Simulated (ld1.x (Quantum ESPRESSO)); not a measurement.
# A PAW potential for Co, from input to tests, part 2 of 2

Aim: build the potential from the settings below, then test how well it stands in for the atom: other configurations, scattering, ghost states and the plane-wave cutoff that it needs.

ld1.x (Quantum ESPRESSO) 7.5; PBE, scalar-relativistic. The steps go on from the part before.

### 3 Configuration tests

Co.test.in

```
 &input
   title='Co', zed=27., rel=1, dft='PBE', iswitch=2,
   config='[Ar] 3d7 4s2 4p0'
 /
 &test
   file_pseudo='Co.UPF', nconf=8,
   configts(1)='3s2 3p6 3d7 4s2 4p0',
   configts(2)='3s2 3p6 3d7 4s1 4p0',
   configts(3)='3s2 3p6 3d7 4s0 4p0',
   configts(4)='3s2 3p6 3d6 4s0 4p0',
   configts(5)='3s2 3p5 3d7 4s2 4p0',
   configts(6)='3s1 3p6 3d7 4s2 4p0',
   configts(7)='3s2 3p6 3d7 4s1.5 4p0',
   configts(8)='3s2 3p6 3d6 4s2 4p0'
 /
```

Started as:

```
$ ld1.x < Co.test.in > Co.test.out
```

Co.test.out, the pseudopotential blocks:

```text
     ---------------------- Testing the pseudopotential ----------------------

     Co
     scalar relativistic calculation

     atomic number is 27.00   valence charge is 17.00
     dft =SLA  PW   PBX  PBC   lsd =0 sic =0 latt =0  beta=0.20 tr2=1.0E-14
     mesh =1193 r(mesh) =  99.89935 xmin = -7.00 dx = 0.01250

     n l     nl             e AE (Ry)        e PS (Ry)    De AE-PS (Ry)
     1 0     3S   1( 2.00)       -7.52658       -7.52655       -0.00004
     2 1     3P   1( 6.00)       -4.82419       -4.82416       -0.00003
     3 2     3D   1( 7.00)       -0.60298       -0.60296       -0.00002
     2 0     4S   1( 2.00)       -0.40202       -0.40200       -0.00001
     3 1     4P   1( 0.00)       -0.09383       -0.09383       -0.00000

     eps = 8.1E-15  iter =  7

     Etot =   -2786.294851 Ry,   -1393.147426 Ha,  -37909.472698 eV
     Etotps =  -376.116481 Ry,    -188.058241 Ha,   -5117.325425 eV

     Ekin =     327.564878 Ry,     163.782439 Ha,    4456.747202 eV
     Encl =    -836.227650 Ry,    -418.113825 Ha,  -11377.456794 eV
     Ehrt =     251.172074 Ry,     125.586037 Ha,    3417.370158 eV
     Ecxc =    -118.625782 Ry,     -59.312891 Ha,   -1613.985991 eV
     (Ecc =      -8.857076 Ry,      -4.428538 Ha,    -120.506660 eV)

     ---------------------- End of pseudopotential test ----------------------

     ---------------------- Testing the pseudopotential ----------------------

     Co
     scalar relativistic calculation

     atomic number is 27.00   valence charge is 17.00
     dft =SLA  PW   PBX  PBC   lsd =0 sic =0 latt =0  beta=0.20 tr2=1.0E-14
     mesh =1193 r(mesh) =  99.89935 xmin = -7.00 dx = 0.01250

     n l     nl             e AE (Ry)        e PS (Ry)    De AE-PS (Ry)
     1 0     3S   1( 2.00)       -8.17488       -8.17476       -0.00012
     2 1     3P   1( 6.00)       -5.47350       -5.47342       -0.00008
     3 2     3D   1( 7.00)       -1.24646       -1.24636       -0.00010
     2 0     4S   1( 1.00)       -0.93803       -0.93804        0.00001
     3 1     4P   1( 0.00)       -0.54886       -0.54887        0.00001

     eps = 7.0E-15  iter = 11

     Etot =   -2785.631149 Ry,   -1392.815574 Ha,  -37900.442564 eV
     Etotps =  -375.452718 Ry,    -187.726359 Ha,   -5108.294461 eV
     dEtot_ae =       0.663703 Ry
     dEtot_ps =       0.663764 Ry,   Delta E=      -0.000061 Ry

     Ekin =     326.829655 Ry,     163.414827 Ha,    4446.743985 eV
     Encl =    -824.602394 Ry,    -412.301197 Ha,  -11219.287128 eV
     Ehrt =     240.560601 Ry,     120.280301 Ha,    3272.993720 eV
     Ecxc =    -118.240579 Ry,     -59.120290 Ha,   -1608.745038 eV
     (Ecc =      -8.857076 Ry,      -4.428538 Ha,    -120.506660 eV)

     ---------------------- End of pseudopotential test ----------------------

     ---------------------- Testing the pseudopotential ----------------------

     Co
     scalar relativistic calculation

     atomic number is 27.00   valence charge is 17.00
     dft =SLA  PW   PBX  PBC   lsd =0 sic =0 latt =0  beta=0.20 tr2=1.0E-14
     mesh =1193 r(mesh) =  99.89935 xmin = -7.00 dx = 0.01250

     n l     nl             e AE (Ry)        e PS (Ry)    De AE-PS (Ry)
     1 0     3S   1( 2.00)       -8.92863       -8.92804       -0.00059
     2 1     3P   1( 6.00)       -6.22769       -6.22720       -0.00049
     3 2     3D   1( 7.00)       -1.98916       -1.98866       -0.00051
     2 0     4S   1( 0.00)       -1.53869       -1.53871        0.00002
     3 1     4P   1( 0.00)       -1.07841       -1.07846        0.00004

     eps = 2.6E-15  iter =  9

     Etot =   -2784.397424 Ry,   -1392.198712 Ha,  -37883.656885 eV
     Etotps =  -374.218863 Ry,    -187.109431 Ha,   -5091.507008 eV
     dEtot_ae =       1.897427 Ry
     dEtot_ps =       1.897619 Ry,   Delta E=      -0.000191 Ry

     Ekin =     325.497159 Ry,     162.748580 Ha,    4428.614461 eV
     Encl =    -810.809308 Ry,    -405.404654 Ha,  -11031.622629 eV
     Ehrt =     228.924152 Ry,     114.462076 Ha,    3114.671763 eV
     Ecxc =    -117.830866 Ry,     -58.915433 Ha,   -1603.170602 eV
     (Ecc =      -8.857076 Ry,      -4.428538 Ha,    -120.506660 eV)

     ---------------------- End of pseudopotential test ----------------------

     ---------------------- Testing the pseudopotential ----------------------

     Co
     scalar relativistic calculation

     atomic number is 27.00   valence charge is 17.00
     dft =SLA  PW   PBX  PBC   lsd =0 sic =0 latt =0  beta=0.20 tr2=1.0E-14
     mesh =1193 r(mesh) =  99.89935 xmin = -7.00 dx = 0.01250

     n l     nl             e AE (Ry)        e PS (Ry)    De AE-PS (Ry)
     1 0     3S   1( 2.00)      -10.34477      -10.33833       -0.00643  !
     2 1     3P   1( 6.00)       -7.62638       -7.62037       -0.00601  !
     3 2     3D   1( 6.00)       -3.31966       -3.31450       -0.00517  !
     2 0     4S   1( 0.00)       -2.38146       -2.38038       -0.00108
     3 1     4P   1( 0.00)       -1.82341       -1.82244       -0.00097

     eps = 2.5E-15  iter = 11

     Etot =   -2781.761040 Ry,   -1390.880520 Ha,  -37847.787048 eV
     Etotps =  -371.585392 Ry,    -185.792696 Ha,   -5055.676810 eV
     dEtot_ae =       4.533812 Ry
     dEtot_ps =       4.531090 Ry,   Delta E=       0.002722 Ry

     Ekin =     323.773655 Ry,     161.886828 Ha,    4405.164994 eV
     Encl =    -787.501335 Ry,    -393.750667 Ha,  -10714.501496 eV
     Ehrt =     208.758428 Ry,     104.379214 Ha,    2840.303110 eV
     Ecxc =    -116.616140 Ry,     -58.308070 Ha,   -1586.643418 eV
     (Ecc =      -8.857076 Ry,      -4.428538 Ha,    -120.506660 eV)

     ---------------------- End of pseudopotential test ----------------------

     ---------------------- Testing the pseudopotential ----------------------

     Co
     scalar relativistic calculation

     atomic number is 27.00   valence charge is 17.00
     dft =SLA  PW   PBX  PBC   lsd =0 sic =0 latt =0  beta=0.20 tr2=1.0E-14
     mesh =1193 r(mesh) =  99.89935 xmin = -7.00 dx = 0.01250

     n l     nl             e AE (Ry)        e PS (Ry)    De AE-PS (Ry)
     1 0     3S   1( 2.00)       -8.74905       -8.74480       -0.00426
     2 1     3P   1( 5.00)       -6.03170       -6.02797       -0.00373
     3 2     3D   1( 7.00)       -1.73413       -1.73016       -0.00397
     2 0     4S   1( 2.00)       -1.07563       -1.07528       -0.00035
     3 1     4P   1( 0.00)       -0.63820       -0.63794       -0.00026

     eps = 8.1E-15  iter = 13

     Etot =   -2780.891001 Ry,   -1390.445501 Ha,  -37835.949570 eV
     Etotps =  -370.712899 Ry,    -185.356450 Ha,   -5043.805947 eV
     dEtot_ae =       5.403850 Ry
     dEtot_ps =       5.403582 Ry,   Delta E=       0.000268 Ry

     Ekin =     321.341126 Ry,     160.670563 Ha,    4372.068743 eV
     Encl =    -807.297659 Ry,    -403.648829 Ha,  -10983.844204 eV
     Ehrt =     232.506753 Ry,     116.253377 Ha,    3163.415533 eV
     Ecxc =    -117.263119 Ry,     -58.631560 Ha,   -1595.446018 eV
     (Ecc =      -8.857076 Ry,      -4.428538 Ha,    -120.506660 eV)

     ---------------------- End of pseudopotential test ----------------------

     ---------------------- Testing the pseudopotential ----------------------

     Co
     scalar relativistic calculation

     atomic number is 27.00   valence charge is 17.00
     dft =SLA  PW   PBX  PBC   lsd =0 sic =0 latt =0  beta=0.20 tr2=1.0E-14
     mesh =1193 r(mesh) =  99.89935 xmin = -7.00 dx = 0.01250

     n l     nl             e AE (Ry)        e PS (Ry)    De AE-PS (Ry)
     1 0     3S   1( 1.00)       -8.76660       -8.76181       -0.00480
     2 1     3P   1( 6.00)       -6.04828       -6.04401       -0.00428
     3 2     3D   1( 7.00)       -1.74990       -1.74558       -0.00432
     2 0     4S   1( 2.00)       -1.07571       -1.07534       -0.00038
     3 1     4P   1( 0.00)       -0.63798       -0.63768       -0.00030

     eps = 1.8E-15  iter = 13

     Etot =   -2778.173056 Ry,   -1389.086528 Ha,  -37798.970037 eV
     Etotps =  -367.995562 Ry,    -183.997781 Ha,   -5006.834684 eV
     dEtot_ae =       8.121796 Ry
     dEtot_ps =       8.120920 Ry,   Delta E=       0.000876 Ry

     Ekin =     318.746261 Ry,     159.373130 Ha,    4336.763805 eV
     Encl =    -801.846546 Ry,    -400.923273 Ha,  -10909.678033 eV
     Ehrt =     232.271337 Ry,     116.135669 Ha,    3160.212535 eV
     Ecxc =    -117.166614 Ry,     -58.583307 Ha,   -1594.132992 eV
     (Ecc =      -8.857076 Ry,      -4.428538 Ha,    -120.506660 eV)

     ---------------------- End of pseudopotential test ----------------------

     ---------------------- Testing the pseudopotential ----------------------

     Co
     scalar relativistic calculation

     atomic number is 27.00   valence charge is 17.00
     dft =SLA  PW   PBX  PBC   lsd =0 sic =0 latt =0  beta=0.20 tr2=1.0E-14
     mesh =1193 r(mesh) =  99.89935 xmin = -7.00 dx = 0.01250

     n l     nl             e AE (Ry)        e PS (Ry)    De AE-PS (Ry)
     1 0     3S   1( 2.00)       -7.83604       -7.83600       -0.00005
     2 1     3P   1( 6.00)       -5.13418       -5.13415       -0.00003
     3 2     3D   1( 7.00)       -0.91071       -0.91068       -0.00004
     2 0     4S   1( 1.50)       -0.66067       -0.66066       -0.00001
     3 1     4P   1( 0.00)       -0.30907       -0.30906       -0.00000

     eps = 7.3E-15  iter = 12

     Etot =   -2786.030079 Ry,   -1393.015039 Ha,  -37905.870282 eV
     Etotps =  -375.851691 Ry,    -187.925845 Ha,   -5113.722762 eV
     dEtot_ae =       0.264773 Ry
     dEtot_ps =       0.264791 Ry,   Delta E=      -0.000018 Ry

     Ekin =     327.268703 Ry,     163.634352 Ha,    4452.717542 eV
     Encl =    -830.711470 Ry,    -415.355735 Ha,  -11302.405332 eV
     Ehrt =     246.029765 Ry,     123.014882 Ha,    3347.405475 eV
     Ecxc =    -118.438688 Ry,     -59.219344 Ha,   -1611.440448 eV
     (Ecc =      -8.857076 Ry,      -4.428538 Ha,    -120.506660 eV)

     ---------------------- End of pseudopotential test ----------------------

     ---------------------- Testing the pseudopotential ----------------------

     Co
     scalar relativistic calculation

     atomic number is 27.00   valence charge is 17.00
     dft =SLA  PW   PBX  PBC   lsd =0 sic =0 latt =0  beta=0.20 tr2=1.0E-14
     mesh =1193 r(mesh) =  99.89935 xmin = -7.00 dx = 0.01250

     n l     nl             e AE (Ry)        e PS (Ry)    De AE-PS (Ry)
     1 0     3S   1( 2.00)       -8.67294       -8.66845       -0.00449
     2 1     3P   1( 6.00)       -5.95660       -5.95242       -0.00417
     3 2     3D   1( 6.00)       -1.67487       -1.67142       -0.00345
     2 0     4S   1( 2.00)       -1.06776       -1.06745       -0.00031
     3 1     4P   1( 0.00)       -0.63474       -0.63448       -0.00026

     eps = 6.7E-15  iter = 11

     Etot =   -2785.179005 Ry,   -1392.589502 Ha,  -37894.290832 eV
     Etotps =  -375.002390 Ry,    -187.501195 Ha,   -5102.167440 eV
     dEtot_ae =       1.115847 Ry
     dEtot_ps =       1.114091 Ry,   Delta E=       0.001755 Ry

     Ekin =     327.294776 Ry,     163.647388 Ha,    4453.072279 eV
     Encl =    -818.207210 Ry,    -409.103605 Ha,  -11132.276206 eV
     Ehrt =     233.540278 Ry,     116.770139 Ha,    3177.477356 eV
     Ecxc =    -117.630234 Ry,     -58.815117 Ha,   -1600.440868 eV
     (Ecc =      -8.857076 Ry,      -4.428538 Ha,    -120.506660 eV)

     ---------------------- End of pseudopotential test ----------------------
```

Energies count from the reference configuration 3s2 3p6 3d7 4s2 4p0; the error is all-electron less pseudo.

| valence configuration | charge | ΔE all-electron (eV) | error AE − PS (meV) |
| --- | --- | --- | --- |
| 3s2 3p6 3d7 4s1 4p0 | +1 | 9.030 | -0.8 |
| 3s2 3p6 3d7 4s0 4p0 | +2 | 25.816 | -2.6 |
| 3s2 3p6 3d6 4s0 4p0 | +3 | 61.686 | +37 |
| 3s2 3p5 3d7 4s2 4p0 | +1 | 73.523 | +3.6 |
| 3s1 3p6 3d7 4s2 4p0 | +1 | 110.503 | +12 |
| 3s2 3p6 3d7 4s1.5 4p0 | +0.5 | 3.602 | -0.2 |
| 3s2 3p6 3d6 4s2 4p0 | +1 | 15.182 | +24 |

### 4 Cutoff and ghost test in a Bessel basis

This step uses the generator's waves and projectors in a separate script. Basis: spherical Bessel functions vanishing at 20 bohr, q² up to the cutoff; potential fixed at the reference.

No cutoffs are read. The overlap operator is not positive in s, p, d (lowest eigenvalue -2.067), so the test is not defined there. The ghost test is not conclusive.

### 5 Outcome

What follows sums up all 2 parts.

| quantity | value |
| --- | --- |
| cutoffs | not determined |
| bound ghosts | not determined |
| largest test error (AE − PS) | +37 meV, for 3s2 3p6 3d6 4s0 4p0 |
| lowest eigenvalue of the overlap (Bessel basis) | -2.067 (s) |
| density cutoff estimated by the generator | 333 Ry |

**Reading.** The overlap operator is not positive definite in s, p, d, so a plane-wave run would break down once the basis is large enough. The worst unpolarised test, 3s2 3p6 3d6 4s0 4p0, is off by 37 meV on 61.7 eV; by total energies transferability rates as fair. That test lies far up in energy; among those under 40 eV, nearer to bonding, the largest error is 24 meV. No cutoffs are read. Ghosts could not be judged. All of this concerns the isolated atom, not yet a solid.

The run behind this took 1.9 s of wall time on one thread of Arm Neoverse V1. The machine was shared with other jobs, which can slow a run.
